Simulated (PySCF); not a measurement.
# Ra(CH3)2: other spin states, a change of charge and excitations

Aim: at the relaxed geometry of Ra(CH3)2, try other spin states, a change of charge and excitations. It is a constructed species; whether it can be made isn't addressed.

The runs use PySCF 2.14.0; B3LYP, Ra CRENBL with ECP78, C def2-SVP, H def2-SVP; scalar-relativistic core potentials, no spin–orbit coupling.

2 further runs of the same task are left out: 2 for a known fault of the program.

## Step 1: Starting geometry

9 atoms, charge 0, spin multiplicity 1.

Bond lengths: Ra1–C2 2.775 Å, Ra1–C6 2.775 Å, C2–H3 1.109 Å, C2–H4 1.111 Å, C2–H5 1.111 Å, C6–H7 1.110 Å, C6–H8 1.110 Å, C6–H9 1.110 Å. Angles: C2–Ra1–C6 101.8°, Ra1–C2–H3 112.5°, Ra1–C2–H4 113.9°, Ra1–C2–H5 112.8°, H3–C2–H4 105.9°, H3–C2–H5 105.6°, H4–C2–H5 105.4°, Ra1–C6–H7 110.6°, Ra1–C6–H8 116.4°, Ra1–C6–H9 112.0°, H7–C6–H8 106.1°, H7–C6–H9 105.2°, H8–C6–H9 105.8°.

Geometry (Å):

```mol
C2H6Ra
  3D, bonds by distance, orders not assigned

  9  8  0  0  0  0  0  0  0  0999 V2000
    1.5411    0.3883    0.0016 Ra  0  0
   -0.1637   -0.0417    2.1486 C   0  0
   -1.0875   -0.5812    1.8559 H   0  0
    0.2893   -0.6359    2.9705 H   0  0
   -0.5071    0.9026    2.6225 H   0  0
   -0.1487   -0.0290   -2.1603 C   0  0
   -1.1261    0.4705   -1.9946 H   0  0
    0.2143    0.3265   -3.1468 H   0  0
   -0.3907   -1.1040   -2.2975 H   0  0
  1  2  8  0
  1  6  8  0
  2  3  8  0
  2  4  8  0
  2  5  8  0
  6  7  8  0
  6  8  8  0
  6  9  8  0
M  END
```

Formal oxidation states: Ra +2. An earlier session relaxed this geometry at B3LYP, Ra CRENBL with ECP78, C def2-SVP, H def2-SVP (singlet, point group C1).

Its energy there is -103.797610 Eh.

## Step 2: Multiplicity 3 at the relaxed geometry

File run.py (the lines that set the calculation):

```python
mol = gto.M(atom='''
Ra     1.54108     0.38834     0.00158
C     -0.16366    -0.04168     2.14857
H     -1.08754    -0.58122     1.85589
H      0.28930    -0.63585     2.97048
H     -0.50708     0.90257     2.62255
C     -0.14875    -0.02898    -2.16026
H     -1.12610     0.47054    -1.99455
H      0.21433     0.32654    -3.14680
H     -0.39069    -1.10401    -2.29746''',
    basis={'Ra': 'CRENBL', 'C': 'def2-SVP', 'H': 'def2-SVP'},
    ecp={'Ra': 'CRENBL'},
    charge=0, spin=2)
mf = dft.UKS(mol, xc='B3LYP')
mf.grids.atom_grid = (50, 194)
mf = mf.density_fit()  # fitting sets: Ra AutoAux, C def2-universal-JKFIT, H def2-universal-JKFIT
mf.conv_tol = 1e-08; mf.max_cycle = 55
mf.kernel(dm0)  # dm0: free metal ions and neutral atoms
```

Started as:

```bash
> OMP_NUM_THREADS=2 python run.py
```

Output:

```text
init E= -107.432328980981
  HOMO = -0.14686131246  LUMO = -0.120364026281  gap/eV = 0.72103
cycle= 1 E= -101.457248036598  delta_E= 5.98  |g|=  1.6  |ddm|= 20.3
cycle= 2 E= -99.2667470714833  delta_E= 2.19  |g|= 2.44  |ddm|= 27.1
cycle= 3 E= -103.537964771483  delta_E= -4.27  |g|= 0.405  |ddm|= 4.78
cycle= 4 E= -103.29429568667  delta_E= 0.244  |g|= 0.766  |ddm|= 5.65
cycle= 5 E= -103.691311123377  delta_E= -0.397  |g|= 0.195  |ddm|= 2.18
cycle= 6 E= -103.722045051866  delta_E= -0.0307  |g|= 0.0669  |ddm|= 1.15
cycle= 7 E= -103.725654321525  delta_E= -0.00361  |g|= 0.017  |ddm|= 0.285
cycle= 8 E= -103.725875003439  delta_E= -0.000221  |g|= 0.00296  |ddm|= 0.0905
cycle= 9 E= -103.725883631066  delta_E= -8.63e-06  |g|= 0.00238  |ddm|= 0.0294
cycle= 10 E= -103.725887713307  delta_E= -4.08e-06  |g|= 0.00104  |ddm|= 0.0077
cycle= 11 E= -103.725888615917  delta_E= -9.03e-07  |g|= 0.000201  |ddm|= 0.0049
cycle= 12 E= -103.725888653483  delta_E= -3.76e-08  |g|= 6.31e-05  |ddm|= 0.00161
cycle= 13 E= -103.725888656573  delta_E= -3.09e-09  |g|= 2.99e-05  |ddm|= 0.000315
Extra cycle  E= -103.72588864361  delta_E= 1.3e-08  |g|= 0.000134  |ddm|= 0.00048
converged SCF energy = -103.72588864361  <S^2> = 2.009289  2S+1 = 3.0061863
```

Wall time 3.5 s (2 threads of Arm Neoverse V2, shared host).

Result: E = -103.725889 Eh (+1.952 eV from the relaxed state), HOMO -2.94 eV, LUMO -4.31 eV (over both spins), ⟨S²⟩ = 2.009, Mulliken charge on Ra1 +0.54 e. An empty level of one spin lies below a filled level of the other.

## Step 3: One electron removed, multiplicity 2

run.py (the lines that set the calculation): that of step 2 with these lines changed.

```diff
@@ -12,3 +12,3 @@
     ecp={'Ra': 'CRENBL'},
-    charge=0, spin=2)
+    charge=1, spin=1)
 mf = dft.UKS(mol, xc='B3LYP')
@@ -17,2 +17,2 @@
 mf.conv_tol = 1e-08; mf.max_cycle = 55
-mf.kernel(dm0)  # dm0: free metal ions and neutral atoms
+mf.kernel(dm0)  # dm0: the density of the relaxed state
```

Started as:

```bash
> OMP_NUM_THREADS=2 python run.py
```

Output:

```text
init E= -103.804630804964
  HOMO = -0.167563393469  LUMO = -0.154930604717  gap/eV = 0.34376
cycle= 1 E= -103.525522179618  delta_E= 0.279  |g|= 0.222  |ddm|= 0.83
  HOMO = -0.419878970535  LUMO = -0.383375996275  gap/eV = 0.99330
cycle= 2 E= -103.5107470278  delta_E= 0.0148  |g|= 0.307  |ddm|= 1.46
  HOMO = -0.360152756971  LUMO = -0.320466101964  gap/eV = 1.07993
cycle= 3 E= -103.563606414468  delta_E= -0.0529  |g|= 0.0247  |ddm|= 1.45
  HOMO = -0.351528081558  LUMO = -0.309842565066  gap/eV = 1.13432
cycle= 4 E= -103.560020763018  delta_E= 0.00359  |g|= 0.0736  |ddm|= 0.357
  HOMO = -0.349825628327  LUMO = -0.308964872233  gap/eV = 1.11188
cycle= 5 E= -103.564060031447  delta_E= -0.00404  |g|= 0.00891  |ddm|= 0.306
  HOMO = -0.349142765011  LUMO = -0.30794102334  gap/eV = 1.12116
cycle= 6 E= -103.56412515284  delta_E= -6.51e-05  |g|= 0.00199  |ddm|= 0.124
  HOMO = -0.349164425984  LUMO = -0.30779993425  gap/eV = 1.12559
cycle= 7 E= -103.564129685324  delta_E= -4.53e-06  |g|= 0.000572  |ddm|= 0.0398
  HOMO = -0.349195851324  LUMO = -0.307802701978  gap/eV = 1.12636
cycle= 8 E= -103.564130063674  delta_E= -3.78e-07  |g|= 0.00016  |ddm|= 0.0113
  HOMO = -0.349189274933  LUMO = -0.307801132533  gap/eV = 1.12623
cycle= 9 E= -103.564130094595  delta_E= -3.09e-08  |g|= 3.74e-05  |ddm|= 0.00441
  HOMO = -0.34918928992  LUMO = -0.307802387754  gap/eV = 1.12619
cycle= 10 E= -103.564130096325  delta_E= -1.73e-09  |g|= 1.09e-05  |ddm|= 0.000203
  HOMO = -0.349187949921  LUMO = -0.30780066941  gap/eV = 1.12621
Extra cycle  E= -103.564130096114  delta_E= 2.11e-10  |g|= 2.15e-05  |ddm|= 0.000133
converged SCF energy = -103.564130096114  <S^2> = 0.77074036  2S+1 = 2.0206339
```

It took 2.4 s on 2 threads of Arm Neoverse V2, shared host.

Result: E = -103.564130 Eh (+6.353 eV from the relaxed state), HOMO -9.50 eV, LUMO -8.38 eV (over both spins), ⟨S²⟩ = 0.771, Mulliken charge on Ra1 +1.42 e. 

## Step 4: One electron added, multiplicity 2

run.py (the lines that set the calculation): that of step 3 with these lines changed.

```diff
@@ -12,3 +12,3 @@
     ecp={'Ra': 'CRENBL'},
-    charge=1, spin=1)
+    charge=-1, spin=1)
 mf = dft.UKS(mol, xc='B3LYP')
```

Started as:

```bash
> OMP_NUM_THREADS=2 python run.py
```

Output:

```text
init E= -103.803695824677
  HOMO = -0.0649517723239  LUMO = -0.062665983934  gap/eV = 0.06220
cycle= 1 E= -103.805288689458  delta_E= -0.00159  |g|= 0.0806  |ddm|= 2.21
  HOMO = 0.047954762026  LUMO = 0.0887358062846  gap/eV = 1.10971
cycle= 2 E= -103.812538674203  delta_E= -0.00725  |g|= 0.0589  |ddm|= 3.85
  HOMO = 0.0338790837697  LUMO = 0.0757403192372  gap/eV = 1.13910
cycle= 3 E= -103.815128723835  delta_E= -0.00259  |g|= 0.0102  |ddm|= 0.544
  HOMO = 0.0314393575209  LUMO = 0.0737086704349  gap/eV = 1.15021
cycle= 4 E= -103.81517506994  delta_E= -4.63e-05  |g|= 0.00777  |ddm|= 0.126
  HOMO = 0.0308481326503  LUMO = 0.0732448470196  gap/eV = 1.15367
cycle= 5 E= -103.81521710267  delta_E= -4.2e-05  |g|= 0.00144  |ddm|= 0.0304
  HOMO = 0.0307718480332  LUMO = 0.0732515543629  gap/eV = 1.15593
cycle= 6 E= -103.815219760957  delta_E= -2.66e-06  |g|= 0.000484  |ddm|= 0.0115
  HOMO = 0.0307477981509  LUMO = 0.0732609898903  gap/eV = 1.15684
cycle= 7 E= -103.815220396474  delta_E= -6.36e-07  |g|= 0.000135  |ddm|= 0.00623
  HOMO = 0.0307365828758  LUMO = 0.0732634849423  gap/eV = 1.15722
cycle= 8 E= -103.815220497614  delta_E= -1.01e-07  |g|= 3.92e-05  |ddm|= 0.0029
  HOMO = 0.0307386352975  LUMO = 0.0732668770211  gap/eV = 1.15725
cycle= 9 E= -103.815220503122  delta_E= -5.51e-09  |g|= 2.92e-05  |ddm|= 0.000648
  HOMO = 0.0307393054557  LUMO = 0.0732673119025  gap/eV = 1.15725
Extra cycle  E= -103.815220502541  delta_E= 5.8e-10  |g|= 4.73e-05  |ddm|= 0.000191
converged SCF energy = -103.815220502541  <S^2> = 0.75117488  2S+1 = 2.0011745
```

It took 2.2 s on 2 threads of Arm Neoverse V2, shared host.

It gives: E = -103.815221 Eh (-0.479 eV from the relaxed state), HOMO 0.84 eV, LUMO 1.99 eV (over both spins), ⟨S²⟩ = 0.751, Mulliken charge on Ra1 +0.26 e. The highest filled level lies above zero; it isn't the detachment energy.

## Step 5: Singlet excitations, Tamm-Dancoff PBE0

run.py (the lines that set the calculation): that of step 4 with these lines changed.

```diff
@@ -12,4 +12,4 @@
     ecp={'Ra': 'CRENBL'},
-    charge=-1, spin=1)
-mf = dft.UKS(mol, xc='B3LYP')
+    charge=0, spin=0)
+mf = dft.RKS(mol, xc='PBE0')
 mf.grids.atom_grid = (50, 194)
```

Started as:

```bash
> OMP_NUM_THREADS=2 python run.py
```

Output:

```text
init E= -103.682532991604
  HOMO = -0.172013963418861  LUMO = -0.0559104168069471  gap/eV = 3.15934
cycle= 1 E= -103.683678318694  delta_E= -0.00115  |g|= 0.00799  |ddm|= 0.471
  HOMO = -0.169790982687163  LUMO = -0.0547219810002222  gap/eV = 3.13119
cycle= 2 E= -103.683694343757  delta_E= -1.6e-05  |g|= 0.0063  |ddm|= 0.145
  HOMO = -0.169265146894876  LUMO = -0.0545063354249109  gap/eV = 3.12275
cycle= 3 E= -103.683705084647  delta_E= -1.07e-05  |g|= 0.00137  |ddm|= 0.0173
  HOMO = -0.169474620352227  LUMO = -0.0544556894611556  gap/eV = 3.12982
cycle= 4 E= -103.683705548808  delta_E= -4.64e-07  |g|= 0.00102  |ddm|= 0.0193
  HOMO = -0.169321240560773  LUMO = -0.0544346278829764  gap/eV = 3.12622
cycle= 5 E= -103.683705872983  delta_E= -3.24e-07  |g|= 5.79e-05  |ddm|= 0.00167
  HOMO = -0.169309569742717  LUMO = -0.0544295334866582  gap/eV = 3.12605
cycle= 6 E= -103.683705876242  delta_E= -3.26e-09  |g|= 1.69e-05  |ddm|= 0.00103
  HOMO = -0.169305717189754  LUMO = -0.0544282234953428  gap/eV = 3.12598
Extra cycle  E= -103.683705876406  delta_E= -1.64e-10  |g|= 1.14e-05  |ddm|= 0.000206
converged SCF energy = -103.683705876406
```

Run time: 26 s. Hardware: 2 threads of Arm Neoverse V2, shared host.

It gives: E = -103.683706 Eh, HOMO -4.61 eV, LUMO -1.48 eV, Mulliken charge on Ra1 +1.11 e. 

Singlet excitations:

```tsv
state	energy (eV)	oscillator strength
1	2.46	0.0549
2	2.72	0.1072
3	3.25	0.0001
4	3.34	0.0081
5	3.53	0.0746
6	3.59	0.0007
7	3.72	0.1739
8	3.92	0.0220
```

## Step 6: Results

| state | energy from the relaxed state (eV) | ⟨S²⟩ | time |
| --- | --- | --- | --- |
| charge 0, singlet, vacuum (relaxed) | 0 | 0.00 |  |
| charge -1, doublet, vacuum | -0.48 | 0.75 | 2.2 s |
| charge 0, triplet, vacuum | 1.95 | 2.01 | 3.5 s |
| charge +1, doublet, vacuum | 6.35 | 0.77 | 2.4 s |

An electron taken off or put on is at rest in vacuum. 

In the excitation run (PBE0), the lowest singlet lies at 2.46 eV (gaps between orbitals at other levels can't be set against it), and the brightest of the eight at 3.72 eV (f = 0.174); spin–orbit coupling would mix in triplets. Adding an electron vertically releases 0.48 eV (doublet). The triplet lies 1.95 eV above at this geometry. These are double-zeta-type bases without diffuse functions. Spin–orbit coupling is left out.
